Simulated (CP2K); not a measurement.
# InSiNH6 (SMILES N[SiH2][InH2]): PM6

What is the energy change on altering one bond length of InSiNH6 at PM6? 

The calculation is run with CP2K 2026.2.

4 further runs of the same task are left out: 4 set aside as unsound or not needed. Runs told in other sessions of the task aren't counted.

## (1) Starting point

InSiNH6 has 9 atoms, charge 0, and is taken as a singlet. SMILES: `N[SiH2][InH2]`. The coordinates come from a PBE0-D4/def2-TZVP relaxation. This is one conformer, not always the lowest.

Bond lengths: N1–Si2 1.729 Å, Si2–In3 2.572 Å, N1–H4 1.007 Å, N1–H5 1.008 Å, Si2–H6 1.491 Å, Si2–H7 1.501 Å, In3–H8 1.735 Å, In3–H9 1.730 Å. Some angles: N1–Si2–In3 109.0°, N1–Si2–H6 107.5°, N1–Si2–H7 115.0°, In3–Si2–H6 111.6°, In3–Si2–H7 108.8°, Si2–N1–H4 119.3°, Si2–N1–H5 120.1°, Si2–In3–H8 120.6°, Si2–In3–H9 122.7°, H6–Si2–H7 104.9°.

## (2) A single-point energy at PM6

calc.inp

```
&GLOBAL
    PROJECT calc
    RUN_TYPE ENERGY
    PRINT_LEVEL MEDIUM
&END GLOBAL

&FORCE_EVAL
    METHOD QUICKSTEP
    &DFT
        CHARGE 0
        MULTIPLICITY 1
        &QS
            METHOD PM6
            EPS_DEFAULT 1.0E-10
            &SE
                &COULOMB
                    CUTOFF [angstrom] 50
                    RC_RANGE [angstrom] 0
                &END COULOMB
                &EXCHANGE
                    CUTOFF [angstrom] 50
                    RC_RANGE [angstrom] 0
                &END EXCHANGE
            &END SE
        &END QS
        &POISSON
            PERIODIC NONE
            POISSON_SOLVER ANALYTIC
        &END POISSON
        &SCF
            SCF_GUESS ATOMIC
            EPS_SCF 1.0E-06
            MAX_SCF 100
            ADDED_MOS 8
            &DIAGONALIZATION
                ALGORITHM STANDARD
            &END DIAGONALIZATION
            &MIXING
                METHOD DIRECT_P_MIXING
                ALPHA 0.4
            &END MIXING
        &END SCF
        &PRINT
            &MOMENTS
                PERIODIC F
                REFERENCE COM
                MAX_MOMENT 1
            &END MOMENTS
            &MO ON
                ENERGIES T
                OCCUPATION_NUMBERS T
                NDIGITS 6
                &EACH
                    QS_SCF 0
                &END EACH
                ADD_LAST NUMERIC
            &END MO
            &HIRSHFELD OFF
            &END HIRSHFELD
        &END PRINT
    &END DFT
    &SUBSYS
        &CELL
            ABC [angstrom] 12.9 14.8 15
            PERIODIC NONE
        &END CELL
        &COORD
            N     -0.891500     0.591400    -1.336400
            Si     0.373800     0.744000    -0.168700
            In     0.267200    -1.255400     1.446100
            H     -1.095600    -0.314200    -1.726600
            H     -1.035700     1.316000    -2.022500
            H      0.170000     2.036500     0.545200
            H      1.758900     0.832100    -0.740700
            H     -0.551200    -2.716800     0.991900
            H      1.004100    -1.233700     3.011600
        &END COORD
        &TOPOLOGY
            &CENTER_COORDINATES
            &END CENTER_COORDINATES
        &END TOPOLOGY
    &END SUBSYS
&END FORCE_EVAL
```

Command:

```sh
$ OMP_NUM_THREADS=1 cp2k.psmp calc.inp > calc.out
```

The program printed:

```text
CP2K| version string:                                       CP2K version 2026.2
[...]
 GLOBAL| Method name                                                        CP2K
[...]
 GLOBAL| Run type                                                         ENERGY
[...]
                             - Atoms:                                          9
[...]
                             - Spherical basis functions:                     23
[...]
 Number of electrons:                                                         18
[...]
     1 P_Mix/Diag. 0.40E+00    0.0     0.78578828        -9.7915688358 -9.79E+00
[...]
    18 DIIS/Diag.  0.11E-06    0.0     0.00000047       -14.2338429600 -6.57E-12
  *** SCF run converged in    18 steps ***
  Core-core repulsion energy [eV]:                            686.60982641137639
  Core Hamiltonian energy [eV]:                              -596.44454067407810
  Two-electron integral energy [eV]:                         -954.97570054948926
  Electronic energy [eV]:                                   -1073.93239094882279
  Total energy [eV]:                                         -387.32256453744628
  Atomic reference energy [eV]:                               389.13954940397082
  Heat of formation [kcal/mol]:                                41.90066974410723
[...]
 SE_DIPOLE| Moment [Debye]          0.12635360       0.57379892       1.33803488
 SE_DIPOLE| Derivative [a.u.]       0.00000000       0.00000000       0.00000000
 ENERGY| Total FORCE_EVAL ( QS ) energy [hartree]            -14.233842959961223
[...]
```

Wall time 0.99 s (1 thread of Intel Xeon 6975P-C (Granite Rapids), shared host); peak memory 0.19 GiB.

## (3) The distorted shape, same level

gas.inp

```
&GLOBAL
 PROJECT_NAME gas
 RUN_TYPE ENERGY
 PRINT_LEVEL MEDIUM
&END GLOBAL
&FORCE_EVAL
 METHOD QS
 &DFT
  # Quickstep
  &QS
   METHOD PM6
   EPS_DEFAULT 1.0E-10
   &SE
    &COULOMB
     CUTOFF [angstrom] 50
     RC_RANGE [angstrom] 0
    &END COULOMB
    &EXCHANGE
     CUTOFF [angstrom] 50
     RC_RANGE [angstrom] 0
    &END EXCHANGE
   &END SE
  &END QS
  # isolated system
  &POISSON
   PERIODIC NONE
   POISSON_SOLVER ANALYTIC
  &END POISSON
  &SCF
   SCF_GUESS ATOMIC
   EPS_SCF 1.0E-06
   MAX_SCF 100
   ADDED_MOS 8
   &DIAGONALIZATION
    ALGORITHM STANDARD
   &END DIAGONALIZATION
   &MIXING
    METHOD DIRECT_P_MIXING
    ALPHA 0.4
   &END MIXING
  &END SCF
  # extra output
  &PRINT
   &MOMENTS
    PERIODIC F
    REFERENCE COM
    MAX_MOMENT 1
   &END MOMENTS
   &MO ON
    ENERGIES T
    OCCUPATION_NUMBERS T
    NDIGITS 6
    &EACH
     QS_SCF 0
    &END EACH
    ADD_LAST NUMERIC
   &END MO
   &HIRSHFELD OFF
   &END HIRSHFELD
  &END PRINT
 &END DFT
 # atoms, cell and kinds
 &SUBSYS
  # vacuum box
  &CELL
   ABC 13 14.8 15.2
   PERIODIC NONE
  &END CELL
  &COORD
   N     -1.081293     0.568510    -1.511553
   Si     0.373800     0.744000    -0.168700
   In     0.267200    -1.255400     1.446100
   H     -1.285393    -0.337090    -1.901753
   H     -1.225493     1.293110    -2.197653
   H      0.170000     2.036500     0.545200
   H      1.758900     0.832100    -0.740700
   H     -0.551200    -2.716800     0.991900
   H      1.004100    -1.233700     3.011600
  &END COORD
  &TOPOLOGY
   &CENTER_COORDINATES
   &END CENTER_COORDINATES
  &END TOPOLOGY
 &END SUBSYS
&END FORCE_EVAL
```

Command:

```sh
$ OMP_NUM_THREADS=1 cp2k.psmp -i gas.inp -o gas.out
```

The program printed:

```text
CP2K| version string:                                       CP2K version 2026.2
[...]
 GLOBAL| Method name                                                        CP2K
[...]
 GLOBAL| Run type                                                         ENERGY
[...]
                             - Atoms:                                          9
[...]
                             - Spherical basis functions:                     23
[...]
 Number of electrons:                                                         18
[...]
     1 P_Mix/Diag. 0.40E+00    0.0     0.79633248        -9.9030391164 -9.90E+00
[...]
    18 DIIS/Diag.  0.10E-06    0.0     0.00000034       -14.2140929674 -3.34E-12
  *** SCF run converged in    18 steps ***
  Core-core repulsion energy [eV]:                            664.91951459791017
  Core Hamiltonian energy [eV]:                              -595.03301111846179
  Two-electron integral energy [eV]:                         -913.34328677697829
  Electronic energy [eV]:                                   -1051.70465450695087
  Total energy [eV]:                                         -386.78513990904077
  Atomic reference energy [eV]:                               389.13954940397082
  Heat of formation [kcal/mol]:                                54.29397707541337
[...]
 SE_DIPOLE| Moment [Debye]         -0.87686627       0.77233540       0.23472913
 SE_DIPOLE| Derivative [a.u.]       0.00000000       0.00000000       0.00000000
 ENERGY| Total FORCE_EVAL ( QS ) energy [hartree]            -14.214092967412569
[...]
```

Run time: 0.99 s. Hardware: 1 thread of Intel Xeon 6975P-C (Granite Rapids), shared host; peak memory 0.19 GiB.

## (4) Summary of results

Level: PM6.

| quantity | value |
| --- | --- |
| first shape: total energy | -14.23384 Eh |
| first shape: dipole moment | 1.46 D |
| first shape: HOMO energy | -8.97 eV |
| first shape: LUMO energy | 0.07 eV |
| first shape: HOMO–LUMO gap | 9.04 eV |
| first shape: heat of formation | 41.9 kcal/mol |
| distorted shape: total energy | -14.21409 Eh |
| distorted shape: dipole moment | 1.19 D |
| distorted shape: HOMO energy | -9.09 eV |
| distorted shape: LUMO energy | 0.08 eV |
| distorted shape: HOMO–LUMO gap | 9.17 eV |
| distorted shape: heat of formation | 54.3 kcal/mol |
| energy change with the N1–Si2 bond stretched from 1.729 to 1.988 Å | 0.537 eV |

In words: With the N1–Si2 bond stretched from 1.729 to 1.988 Å the energy rises by 0.54 eV (12.4 kcal/mol). The first shape isn't relaxed at this level, so the change isn't measured from a minimum.
